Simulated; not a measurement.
# LiSb2: from a guess to a relaxed structure, part 2 of 4

Where does this trial cell of LiSb2 go when cell and atoms are let free?

DFT PBE, scalar-relativistic, plane waves, PAW. Earlier steps stand in the parts before.

### 3 Rough relaxation on the coarse mesh

File input.yaml:

```yaml
crystal:
  lattice:
    - [-3.36042881, 3.36042881, 2.78279631]
    - [3.36042881, -3.36042881, 2.78279631]
    - [3.36042881, 3.36042881, -2.78279631]
  atoms:
    - { symbol: Li, position: [0.25, 0.25, 0.0] }
    - { symbol: Li, position: [0.75, 0.75, 0.0] }
    - { symbol: Sb, position: [0.66049001, 0.16049001, 0.82098001] }
    - { symbol: Sb, position: [0.16049001, 0.33950999, 0.5] }
    - { symbol: Sb, position: [0.33950999, 0.83950999, 0.17901999] }
    - { symbol: Sb, position: [0.83950999, 0.66049001, 0.5] }
basis:
  ecutwfc: 420
kpoints:
  mp_grid: { grid: [4, 4, 4] }
hamiltonian:
  xc: pbe
scf:
  occupations: { method: gaussian, width: 0.1 }
  lower_state_search: "off"
output:
  forces: true
  stress: true
  eigenvalues: true
relax:
  adjacent_minimum: "off"
  f_tol: 0.04
  max_steps: 70
  cell: { stress_tol: 0.4 }
```

On the command line:

```console
> dft run input.yaml --threads 1 --pin off --max-ram 2560MiB --backend cpu --events-out ev --progress --plain --runs-dir out
```

The log of the run:

```text
Warning: RAYON_NUM_THREADS=1 ignored (pool sized by the plan → 1); use --threads N
Engine: dft, aarch64-unknown-linux-gnu
Pseudopotentials: kind: paw
Pseudopotential: Li, paw, valence charge 3, recommended cutoff 420 eV (normal), Li.paw
Pseudopotential: Sb, paw, valence charge 15, recommended cutoff 420 eV (normal), Sb.paw
Functional definition: PBE
  parameter kappa = 0.804
  parameter beta = 0.06672455060314922
  exchange = pbe_x(kappa = kappa, mu = beta*pi^2/3)
  correlation = pbe_c(beta = beta)
Crystal: 6 atoms, lattice volume = 125.699 Å³
Basis set: ecut = 420 eV, 2449 PW (Γ), exchange–correlation on 80×80×80 points (8 copies of the dense FFT grid, shifted against one another)
Bands: 40, of which v1, the nominal top of the filled ones, is band 33 counted from 1 (32 counted from 0)
Symmetry: 16 space group operations
Space group: I4/mcm (ITA 140), of the structure as read, at distance tolerance 5.0e-5 Å
k-points: 13 of 64
Non-local potential: Li, projectors of the file, l = 0: 3, l = 1: 2, l = 2: 1
Non-local potential: Sb, projectors of the file, l = 0: 2, l = 1: 2, l = 2: 2, l = 3: 2
PAW form: soft (Blöchl's): semilocal exchange-correlation on the pseudo side does not see the compensation charge
PAW one-centre angular grid: Li, 110 points (default); XC on 64 Gauss nodes
PAW one-centre angular grid: Sb, 590 points (default); XC on 64 Gauss nodes
Initial density: superposition of atomic densities (neutral atoms: chi_scale 0, normalization atom), corrected by the library's trained network
Initial wavefunctions: pseudopotential atomic-orbital guess
Functional: x = pbe(κ = 0.804, μ = 0.2195149727645171), c = pbe(β = 0.06672455060314922)
SCF iter   1: F=—  HF=-26347.867903 eV  |F-HF|=—  |Δ(HF+E_count)|=         —  Δρ=2.23e-3  dr2=1.01e-2  ethr=1.77e-3  ⟨swp⟩=8.7  Hψ=2276  notcnv=0
preconditioner: auto → Resta (q_TF=auto, 2.451 Å⁻¹)  ε∞=5.1  [insulator: Δε(μ)=0.110 eV  Ē_g=7.719 eV  σ=0.100 eV  W_gap=0.52  n_scr=34 (ndim 8)  ℏωp=15.5 eV  f_vac=0.000  D(μ)=1.79/eV (n_scr^D=12)  ε∞_Penn≈5.1]
SCF iter   2: F=—  HF=-26347.863507 eV  |F-HF|=—  |Δ(HF+E_count)|=   4.40e-3  Δρ=1.39e-3  dr2=2.81e-3  ethr=1.53e-5  ⟨swp⟩=2.0  Hψ=1019  notcnv=0  defer=1
SCF iter   3: F=—  HF=-26347.863073 eV  |F-HF|=—  |Δ(HF+E_count)|=   4.35e-4  Δρ=3.93e-4  dr2=2.06e-4  ethr=4.26e-6  ⟨swp⟩=2.9  Hψ=930  notcnv=0  defer=1
SCF iter   4: F=—  HF=-26347.863009 eV  |F-HF|=—  |Δ(HF+E_count)|=   6.40e-5  Δρ=1.55e-4  dr2=3.01e-5  ethr=3.12e-7  ⟨swp⟩=3.0  Hψ=967  notcnv=0  defer=1
SCF iter   5: F=—  HF=-26347.863003 eV  |F-HF|=—  |Δ(HF+E_count)|=   5.41e-6  Δρ=2.16e-5  dr2=6.55e-7  ethr=4.56e-8  ⟨swp⟩=2.0  Hψ=901  notcnv=0  defer=1
SCF iter   6: F=-26347.863003 eV  HF=-26347.863003 eV  |F-HF|=7.91e-8  |Δ(HF+E_count)|=   3.65e-9  Δρ=9.47e-6  dr2=8.09e-8  ethr=1.52e-10  ⟨swp⟩=9.9  Hψ=2200  notcnv=0
SCF 1 converged in 6 iterations: F = -26347.863003 eV  dr2 = 8.09e-8
relax step   1: F+E_penalty+E_count = -26347.86300306 eV  Δ(F+E_penalty+E_count) = +0.000e0 eV  max|allowed force component| = 7.818e-2 eV/Å  Δτ_max = 0.0000 Å  P = +5.234 GPa  Ω = 125.699 Å³  (6 SCF iters, dr2 threshold 1.00e-7 eV, accepted)
Crystal: 6 atoms, lattice volume = 143.422 Å³
Basis set: ecut = 420 eV, 2877 PW (Γ), exchange–correlation on 80×80×80 points (8 copies of the dense FFT grid, shifted against one another)
Initial density: handed on by an earlier stage of this run
Initial wavefunctions: those handed on with the density
iter 1 solved again at ethr=1.32e-4 eV; its pass at ethr=3.10e-3 eV (dr2=8.74e-2 eV) is discarded
SCF iter   1: F=—  HF=-26348.036779 eV  |F-HF|=—  |Δ(HF+E_count)|=         —  Δρ=4.12e-3  dr2=8.79e-2  ethr=1.32e-4  ⟨swp⟩=1.0  Hψ=3060  notcnv=0
preconditioner: auto → Kerker (q_TF=auto, 2.397 Å⁻¹)  [metal: Δε(μ)=0.032 eV  Ē_g=7.159 eV  σ=0.100 eV  W_gap=0.18  n_scr=34 (ndim 8)  ℏωp=14.5 eV  f_vac=0.000  D(μ)=2.65/eV (n_scr^D=16)]
SCF iter   2: F=—  HF=-26348.022116 eV  |F-HF|=—  |Δ(HF+E_count)|=   1.47e-2  Δρ=2.78e-3  dr2=4.50e-2  ethr=1.32e-4  ⟨swp⟩=1.0  Hψ=520  notcnv=0
SCF iter   3: F=—  HF=-26348.008519 eV  |F-HF|=—  |Δ(HF+E_count)|=   1.36e-2  Δρ=6.23e-4  dr2=1.38e-3  ethr=6.82e-5  ⟨swp⟩=2.0  Hψ=669  notcnv=0
SCF iter   4: F=—  HF=-26348.008116 eV  |F-HF|=—  |Δ(HF+E_count)|=   4.03e-4  Δρ=1.43e-4  dr2=5.32e-5  ethr=2.09e-6  ⟨swp⟩=2.0  Hψ=946  notcnv=0
SCF iter   5: F=—  HF=-26348.008101 eV  |F-HF|=—  |Δ(HF+E_count)|=   1.48e-5  Δρ=5.01e-5  dr2=3.64e-6  ethr=8.05e-8  ⟨swp⟩=2.0  Hψ=950  notcnv=0
SCF iter   6: F=-26348.008101 eV  HF=-26348.008101 eV  |F-HF|=1.15e-8  |Δ(HF+E_count)|=   1.33e-7  Δρ=1.59e-5  dr2=4.16e-7  ethr=9.09e-10  ⟨swp⟩=8.3  Hψ=2346  notcnv=0
SCF 2 converged in 6 iterations: F = -26348.008101 eV  dr2 = 4.16e-7
relax step   2: F+E_penalty+E_count = -26348.00810113 eV  Δ(F+E_penalty+E_count) = -1.451e-1 eV  max|allowed force component| = 4.066e-2 eV/Å  Δτ_max = 0.0294 Å  P = -1.899 GPa  Ω = 143.422 Å³  energy of the carried Pulay correction = -3.312e-3 eV  (6 SCF iters, dr2 threshold 6.00e-7 eV, accepted)
Crystal: 6 atoms, lattice volume = 138.399 Å³
Basis set: ecut = 420 eV, 2693 PW (Γ), exchange–correlation on 80×80×80 points (8 copies of the dense FFT grid, shifted against one another)
iter 1 solved again at ethr=1.14e-5 eV; its pass at ethr=3.10e-3 eV (dr2=7.52e-3 eV) is discarded
SCF iter   1: F=—  HF=-26348.048882 eV  |F-HF|=—  |Δ(HF+E_count)|=         —  Δρ=1.16e-3  dr2=7.88e-3  ethr=1.14e-5  ⟨swp⟩=1.9  Hψ=2627  notcnv=0
preconditioner: auto → Kerker (q_TF=auto, 2.412 Å⁻¹)  [metal: Δε(μ)=0.016 eV  Ē_g=7.284 eV  σ=0.100 eV  W_gap=0.09  n_scr=34 (ndim 8)  ℏωp=14.8 eV  f_vac=0.000  D(μ)=1.93/eV (n_scr^D=12)]
SCF iter   2: F=—  HF=-26348.047540 eV  |F-HF|=—  |Δ(HF+E_count)|=   1.34e-3  Δρ=7.86e-4  dr2=4.02e-3  ethr=1.14e-5  ⟨swp⟩=1.0  Hψ=520  notcnv=0
SCF iter   3: F=—  HF=-26348.046322 eV  |F-HF|=—  |Δ(HF+E_count)|=   1.22e-3  Δρ=1.78e-4  dr2=1.31e-4  ethr=6.10e-6  ⟨swp⟩=2.0  Hψ=634  notcnv=0
SCF iter   4: F=—  HF=-26348.046288 eV  |F-HF|=—  |Δ(HF+E_count)|=   3.37e-5  Δρ=7.56e-5  dr2=1.19e-5  ethr=1.98e-7  ⟨swp⟩=2.0  Hψ=626  notcnv=0
SCF iter   5: F=-26348.046287 eV  HF=-26348.046287 eV  |F-HF|=8.31e-8  |Δ(HF+E_count)|=   9.22e-7  Δρ=1.61e-5  dr2=3.59e-7  ethr=9.09e-10  ⟨swp⟩=6.1  Hψ=2706  notcnv=0
SCF 3 converged in 5 iterations: F = -26348.046287 eV  dr2 = 3.59e-7
relax step   3: F+E_penalty+E_count = -26348.04628695 eV  Δ(F+E_penalty+E_count) = -3.819e-2 eV  max|allowed force component| = 4.449e-2 eV/Å  Δτ_max = 0.0024 Å  P = -0.355 GPa  Ω = 138.399 Å³  energy of the carried Pulay correction = -2.418e-3 eV  (5 SCF iters, dr2 threshold 6.00e-7 eV, accepted)
Crystal: 6 atoms, lattice volume = 137.182 Å³
iter 1 solved again at ethr=2.39e-6 eV; its pass at ethr=3.10e-3 eV (dr2=1.57e-3 eV) is discarded
SCF iter   1: F=—  HF=-26348.051976 eV  |F-HF|=—  |Δ(HF+E_count)|=         —  Δρ=8.62e-4  dr2=1.71e-3  ethr=2.39e-6  ⟨swp⟩=2.4  Hψ=2681  notcnv=0
preconditioner: auto → Resta (q_TF=auto, 2.415 Å⁻¹)  ε∞=5.1  [insulator: Δε(μ)=0.113 eV  Ē_g=7.324 eV  σ=0.100 eV  W_gap=0.57  n_scr=34 (ndim 8)  ℏωp=14.9 eV  f_vac=0.000  D(μ)=1.45/eV (n_scr^D=4)  ε∞_Penn≈5.1]
SCF iter   2: F=—  HF=-26348.051590 eV  |F-HF|=—  |Δ(HF+E_count)|=   3.86e-4  Δρ=4.05e-4  dr2=4.40e-4  ethr=2.39e-6  ⟨swp⟩=2.5  Hψ=821  notcnv=0
SCF iter   3: F=—  HF=-26348.051486 eV  |F-HF|=—  |Δ(HF+E_count)|=   1.04e-4  Δρ=8.06e-5  dr2=1.67e-5  ethr=6.67e-7  ⟨swp⟩=2.0  Hψ=626  notcnv=0
SCF iter   4: F=—  HF=-26348.051484 eV  |F-HF|=—  |Δ(HF+E_count)|=   2.49e-6  Δρ=1.97e-5  dr2=5.43e-7  ethr=2.53e-8  ⟨swp⟩=2.0  Hψ=656  notcnv=0
SCF iter   5: F=-26348.051484 eV  HF=-26348.051484 eV  |F-HF|=3.63e-9  |Δ(HF+E_count)|=   6.84e-8  Δρ=4.08e-6  dr2=2.03e-8  ethr=7.98e-10  ⟨swp⟩=6.5  Hψ=2094  notcnv=0
SCF 4 converged in 5 iterations: F = -26348.051484 eV  dr2 = 2.03e-8
relax step   4: F+E_penalty+E_count = -26348.05148383 eV  Δ(F+E_penalty+E_count) = -5.197e-3 eV  max|allowed force component| = 5.732e-2 eV/Å  Δτ_max = 0.0125 Å  P = +0.077 GPa  Ω = 137.182 Å³  energy of the carried Pulay correction = -2.196e-3 eV  (5 SCF iters, dr2 threshold 5.27e-7 eV, accepted)
Crystal: 6 atoms, lattice volume = 133.138 Å³
Basis set: ecut = 420 eV, 2605 PW (Γ), exchange–correlation on 80×80×80 points (8 copies of the dense FFT grid, shifted against one another)
iter 1 solved again at ethr=2.43e-5 eV; its pass at ethr=3.10e-3 eV (dr2=1.61e-2 eV) is discarded
SCF iter   1: F=—  HF=-26348.012412 eV  |F-HF|=—  |Δ(HF+E_count)|=         —  Δρ=5.44e-3  dr2=1.65e-2  ethr=2.43e-5  ⟨swp⟩=2.0  Hψ=2680  notcnv=0
preconditioner: auto → Resta (q_TF=auto, 2.427 Å⁻¹)  ε∞=5.1  [insulator: Δε(μ)=0.121 eV  Ē_g=7.466 eV  σ=0.100 eV  W_gap=0.60  n_scr=34 (ndim 8)  ℏωp=15.1 eV  f_vac=0.000  D(μ)=1.64/eV (n_scr^D=12)  ε∞_Penn≈5.1]
SCF iter   2: F=—  HF=-26348.008562 eV  |F-HF|=—  |Δ(HF+E_count)|=   3.85e-3  Δρ=2.63e-3  dr2=4.50e-3  ethr=2.43e-5  ⟨swp⟩=2.0  Hψ=915  notcnv=0
SCF iter   3: F=—  HF=-26348.007943 eV  |F-HF|=—  |Δ(HF+E_count)|=   6.19e-4  Δρ=4.13e-4  dr2=2.47e-4  ethr=6.82e-6  ⟨swp⟩=2.8  Hψ=860  notcnv=0
SCF iter   4: F=—  HF=-26348.007941 eV  |F-HF|=—  |Δ(HF+E_count)|=   2.40e-6  Δρ=9.08e-5  dr2=1.01e-5  ethr=3.74e-7  ⟨swp⟩=2.0  Hψ=614  notcnv=0
SCF iter   5: F=—  HF=-26348.007947 eV  |F-HF|=—  |Δ(HF+E_count)|=   5.98e-6  Δρ=1.64e-5  dr2=3.70e-7  ethr=1.54e-8  ⟨swp⟩=2.6  Hψ=910  notcnv=0
SCF iter   6: F=-26348.007947 eV  HF=-26348.007947 eV  |F-HF|=4.95e-10  |Δ(HF+E_count)|=   1.70e-9  Δρ=2.56e-6  dr2=8.60e-9  ethr=3.11e-10  ⟨swp⟩=6.7  Hψ=2048  notcnv=0
SCF 5 converged in 6 iterations: F = -26348.007947 eV  dr2 = 8.60e-9
relax step   5: F+E_penalty+E_count = -26348.00794676 eV  Δ(F+E_penalty+E_count) = +4.354e-2 eV  max|allowed force component| = 1.326e-1 eV/Å  Δτ_max = 0.0989 Å  P = +2.151 GPa  Ω = 133.138 Å³  energy of the carried Pulay correction = -1.445e-3 eV  (6 SCF iters, dr2 threshold 2.05e-7 eV, rejected (line search))
Crystal: 6 atoms, lattice volume = 136.883 Å³
iter 1 solved again at ethr=1.48e-5 eV; its pass at ethr=3.10e-3 eV (dr2=9.79e-3 eV) is discarded
SCF iter   1: F=—  HF=-26348.061522 eV  |F-HF|=—  |Δ(HF+E_count)|=         —  Δρ=4.14e-3  dr2=9.87e-3  ethr=1.48e-5  ⟨swp⟩=1.3  Hψ=2931  notcnv=0
preconditioner: auto → Resta (q_TF=auto, 2.416 Å⁻¹)  ε∞=5.1  [insulator: Δε(μ)=0.279 eV  Ē_g=7.339 eV  σ=0.100 eV  W_gap=0.95  n_scr=34 (ndim 8)  ℏωp=14.9 eV  f_vac=0.000  D(μ)=0.34/eV (n_scr^D=0)  ε∞_Penn≈5.1]
SCF iter   2: F=—  HF=-26348.059210 eV  |F-HF|=—  |Δ(HF+E_count)|=   2.31e-3  Δρ=1.98e-3  dr2=2.68e-3  ethr=1.48e-5  ⟨swp⟩=2.0  Hψ=916  notcnv=0
SCF iter   3: F=—  HF=-26348.058839 eV  |F-HF|=—  |Δ(HF+E_count)|=   3.71e-4  Δρ=3.26e-4  dr2=1.69e-4  ethr=4.06e-6  ⟨swp⟩=2.8  Hψ=932  notcnv=0
SCF iter   4: F=—  HF=-26348.058836 eV  |F-HF|=—  |Δ(HF+E_count)|=   3.34e-6  Δρ=6.43e-5  dr2=5.10e-6  ethr=2.57e-7  ⟨swp⟩=2.0  Hψ=601  notcnv=0
SCF iter   5: F=—  HF=-26348.058847 eV  |F-HF|=—  |Δ(HF+E_count)|=   1.12e-5  Δρ=1.37e-5  dr2=2.44e-7  ethr=7.72e-9  ⟨swp⟩=2.0  Hψ=916  notcnv=0
SCF iter   6: F=—  HF=-26348.058847 eV  |F-HF|=—  |Δ(HF+E_count)|=   7.08e-9  Δρ=2.30e-6  dr2=8.03e-9  ethr=3.70e-10  ⟨swp⟩=2.0  Hψ=922  notcnv=0
SCF iter   7: F=-26348.058847 eV  HF=-26348.058847 eV  |F-HF|=2.47e-10  |Δ(HF+E_count)|=  5.09e-11  Δρ=5.76e-7  dr2=4.17e-10  ethr=5.82e-12  ⟨swp⟩=5.8  Hψ=2044  notcnv=0
SCF 6 converged in 7 iterations: F = -26348.058847 eV  dr2 = 4.17e-10
relax step   6: F+E_penalty+E_count = -26348.05884723 eV  Δ(F+E_penalty+E_count) = -7.363e-3 eV  max|allowed force component| = 3.435e-2 eV/Å  Δτ_max = 0.0252 Å  P = +0.225 GPa  Ω = 136.883 Å³  energy of the carried Pulay correction = -2.142e-3 eV  (7 SCF iters, accepted)
Initial wavefunctions: pseudopotential atomic-orbital guess (no wavefunctions were taken with the density)
iter 1 solved again at ethr=4.00e-7 eV; its pass at ethr=3.10e-3 eV (dr2=2.64e-4 eV) is discarded
SCF iter   1: F=—  HF=-26348.060435 eV  |F-HF|=—  |Δ(HF+E_count)|=         —  Δρ=1.28e-4  dr2=1.08e-6  ethr=4.00e-7  ⟨swp⟩=3.0  Hψ=3434  notcnv=0
preconditioner: auto → Resta (q_TF=auto, 2.416 Å⁻¹)  ε∞=5.1  [insulator: Δε(μ)=0.290 eV  Ē_g=7.336 eV  σ=0.100 eV  W_gap=0.96  n_scr=34 (ndim 8)  ℏωp=14.9 eV  f_vac=0.000  D(μ)=0.28/eV (n_scr^D=0)  ε∞_Penn≈5.1]
SCF iter   2: F=—  HF=-26348.060535 eV  |F-HF|=—  |Δ(HF+E_count)|=   9.95e-5  Δρ=6.44e-5  dr2=2.42e-7  ethr=1.64e-9  ⟨swp⟩=2.0  Hψ=932  notcnv=0
SCF iter   3: F=—  HF=-26348.060566 eV  |F-HF|=—  |Δ(HF+E_count)|=   3.15e-5  Δρ=4.98e-6  dr2=5.24e-9  ethr=3.66e-10  ⟨swp⟩=2.0  Hψ=948  notcnv=0
SCF iter   4: F=-26348.060567 eV  HF=-26348.060567 eV  |F-HF|=2.26e-10  |Δ(HF+E_count)|=   1.55e-7  Δρ=6.08e-7  dr2=8.91e-10  ethr=5.82e-12  ⟨swp⟩=7.5  Hψ=2008  notcnv=0
SCF 7 converged in 4 iterations: F = -26348.060567 eV  dr2 = 8.91e-10
relax step   7: F+E_penalty+E_count = -26348.06056662 eV  Δ(F+E_penalty+E_count) = -1.719e-3 eV  max|allowed force component| = 3.435e-2 eV/Å  Δτ_max = 0.0000 Å  P = +0.214 GPa  Ω = 136.883 Å³  stress off target by 2.75e-1 GPa  SCF on the basis re-selected at this cell (its energy is not comparable with the rows above)  (4 SCF iters)
basis re-selected at this cell: Δ(F+E_penalty+E_count) = -1.719e-3 eV, ΔP = -0.011 GPa vs the last step (what re-selecting the basis moved, of the pressure what is left beyond the Pulay correction that the steps carried, after the strain that the cell walked since its last selection, with what the two solves' SCF thresholds leave and, on support functions, any second-order correction that the steps lacked; it is no measure of the basis error at this ecutwfc). This SCF's stress stands 2.75e-1 GPa from its target on what of the cell is left free (relax.cell.stress_tol is 4.00e-1 GPa) and its largest allowed force component is 3.43e-2 eV/Å (relax.f_tol is 4.00e-2 eV/Å): within both
SCF converged after 4 iterations
Free energy (F): -26348.060567 eV
Harris-Foulkes:  -26348.060567 eV  (|F-HF|=2.26e-10)
Internal energy: -26348.059144 eV  (E = F + TS)
E sigma→0 (E₀):  -26348.059856 eV
Entropy (-TS):   -0.001422 eV (-0.237 meV/atom)
Fermi energy:    9.468426 eV
--- Per-component energies (eV) ---
  E_band       = -826.383714
  E_kinetic    = 870.600247
  E_local      = -6412.608739  (includes V_loc(G=0)·N_el)
  E_nonlocal   = 1379.937518
  E_hartree    = 2873.619200
  E_xc         = -575.615006
  E_vxc        = -413.097064  (∫ρ·V_xc dr)
  E_paw        = -18340.742010  (= ΣΔE_a)
  E_vpaw       = -1998.453039  (= ΣTr[D̂ρ^β])
  E_aug_tail   = 0.000024  (compensation charges beyond the density's cutoff)
  E_ewald      = -6143.250379
  E_smearing   = -0.001422  (= −TS)
  E_closure    = 0.000000  (closes the sum)
  Σ components = -26348.060567   (vs F -26348.060567, Δ=0.00e0)
--- Forces (eV/Å), atoms counted from 1 ---
  atom   1  Li     0.00000000     0.00000000     0.00000000
  atom   2  Li     0.00000000     0.00000000     0.00000000
  atom   3  Sb     0.03434860     0.03434860     0.00000000
  atom   4  Sb    -0.03434860     0.03434860     0.00000000
  atom   5  Sb    -0.03434860    -0.03434860     0.00000000
  atom   6  Sb     0.03434860    -0.03434860     0.00000000
  max |Σ_I F_I| component: 1.39e-17 eV/Å
--- Stress (GPa, compression-positive) ---
        0.274728       0.000000       0.000000
        0.000000       0.274728      -0.000000
        0.000000       0.000000       0.092275
  P = ⅓ Tr σ = 0.2139 GPa (2.139 kbar)
--- Band table (eV; the first three rows and the last of 13) ---
  k-point 0: bands = ["-36.7351", "-36.7203", "-19.6055", "-19.6036", "-19.6036", "-19.5962", "-19.5840", "-19.5740", "-19.5740", "-19.5525", "-19.5342", "-19.5180", "-19.5180", "-19.5152", "-19.5043", "-19.5026", "-19.5002", "-19.4977", "-19.4977", "-19.4886", "-19.4613", "-19.4613", "-2.3432", "1.0593", "2.1562", "2.1562", "6.0980", "6.0980", "6.1884", "6.3804", "6.3804", "7.1164", "7.1260", "7.8815", "10.6356", "11.6515", "11.6515", "12.2433", "13.5030", "14.1141"]
  k-point 1: bands = ["-36.7351", "-36.7203", "-19.6129", "-19.6058", "-19.6037", "-19.6006", "-19.5738", "-19.5738", "-19.5715", "-19.5540", "-19.5309", "-19.5225", "-19.5161", "-19.5116", "-19.5104", "-19.5017", "-19.4968", "-19.4946", "-19.4932", "-19.4930", "-19.4641", "-19.4612", "-2.0281", "0.4186", "1.7383", "2.1110", "5.7647", "6.0637", "6.1329", "6.3640", "6.9265", "7.9244", "8.2773", "9.1021", "9.1942", "10.8900", "12.6887", "12.8487", "13.5352", "13.7795"]
  k-point 2: bands = ["-36.7350", "-36.7203", "-19.6188", "-19.6086", "-19.6037", "-19.6009", "-19.5736", "-19.5702", "-19.5655", "-19.5571", "-19.5265", "-19.5242", "-19.5194", "-19.5127", "-19.5078", "-19.5014", "-19.5013", "-19.4959", "-19.4910", "-19.4812", "-19.4702", "-19.4620", "-1.4156", "-0.5372", "1.4961", "2.0621", "5.4166", "6.3480", "6.3500", "6.8151", "6.8594", "7.6104", "9.2043", "10.2049", "10.5792", "11.3808", "11.6141", "11.6719", "13.4704", "13.9002"]
  k-point 12: bands = ["-36.7350", "-36.7203", "-19.6244", "-19.6110", "-19.6077", "-19.6051", "-19.5702", "-19.5702", "-19.5587", "-19.5587", "-19.5165", "-19.5164", "-19.5164", "-19.5148", "-19.5148", "-19.5053", "-19.4978", "-19.4877", "-19.4877", "-19.4877", "-19.4715", "-19.4691", "-0.3472", "-0.3472", "0.3928", "0.8750", "4.4868", "4.7248", "7.2093", "8.4863", "8.5718", "8.5718", "9.6430", "10.7113", "10.7113", "11.8634", "11.8634", "11.9024", "14.6163", "14.8735"]
--- Relaxed structure (6 steps of the walk, 5 accepted, 1 SCFs on fresh bases) ---
  F+E_penalty+E_count = -26348.06056662 eV   max|allowed force component| = 3.435e-2 eV/Å   (the final SCF, on the basis selected at the relaxed cell)
  cell:  # Å, volume = 136.8826 Å³
    - [-3.4754521575329873, 3.4754521575329873, 2.8331248250232455]
    - [3.4754521575329873, -3.4754521575329873, 2.8331248250232455]
    - [3.4754521575329873, 3.4754521575329873, -2.8331248250232455]
  atoms:
    - { symbol: Li, position: [0.25, 0.25, 2.688650352347736e-20] }
    - { symbol: Li, position: [0.7499999999999999, 0.7499999999999999, 2.6886503523477367e-20] }
    - { symbol: Sb, position: [0.6677996502037609, 0.167799650203761, 0.8355993004075218] }
    - { symbol: Sb, position: [0.167799650203761, 0.33220034979623897, 0.5] }
    - { symbol: Sb, position: [0.33220034979623897, 0.8322003497962389, 0.16440069959247794] }
    - { symbol: Sb, position: [0.8322003497962389, 0.667799650203761, 0.5] }
```

Run time: 32 s. Hardware: 1 thread of Arm Neoverse V1, shared host; peak memory 0.4 GiB.

Step by step:

```csv
step,E - E(step 1) (eV/cell),largest force component (eV/Å),pressure (GPa),volume (Å³)
1,0.0000,0.0782,5.23,125.70
2,-0.1451,0.0407,-1.90,143.42
3,-0.1833,0.0445,-0.36,138.40
4,-0.1885,0.0573,0.08,137.18
5,-0.1449,0.1326,2.15,133.14
6,-0.1958,0.0344,0.22,136.88
7,-0.1976,0.0343,0.21,136.88
```

Step 1 is the start. Step 7 repeats the geometry before it on a plane-wave basis chosen anew for that cell, so its energy need not be comparable with the rows above. Step 5 was tried and not accepted.

Lengths and angles in the start's conventional setting:

|  | before | after | change |
| --- | --- | --- | --- |
| a (Å) | 6.721 | 6.951 | +3.4 % |
| b (Å) | 6.721 | 6.951 | +3.4 % |
| c (Å) | 5.566 | 5.666 | +1.8 % |
| volume (Å³/atom) | 20.95 | 22.81 | +8.9 % |
| shortest distance (Å) | 2.783 | 2.833 | +1.8 % |
| space group (0.01 Å) | I4/mcm | I4/mcm | same |

Forces and stress were held to the start's 16 operations: a distortion of lower symmetry was not tested.

(Continued in part 3 of 4.)
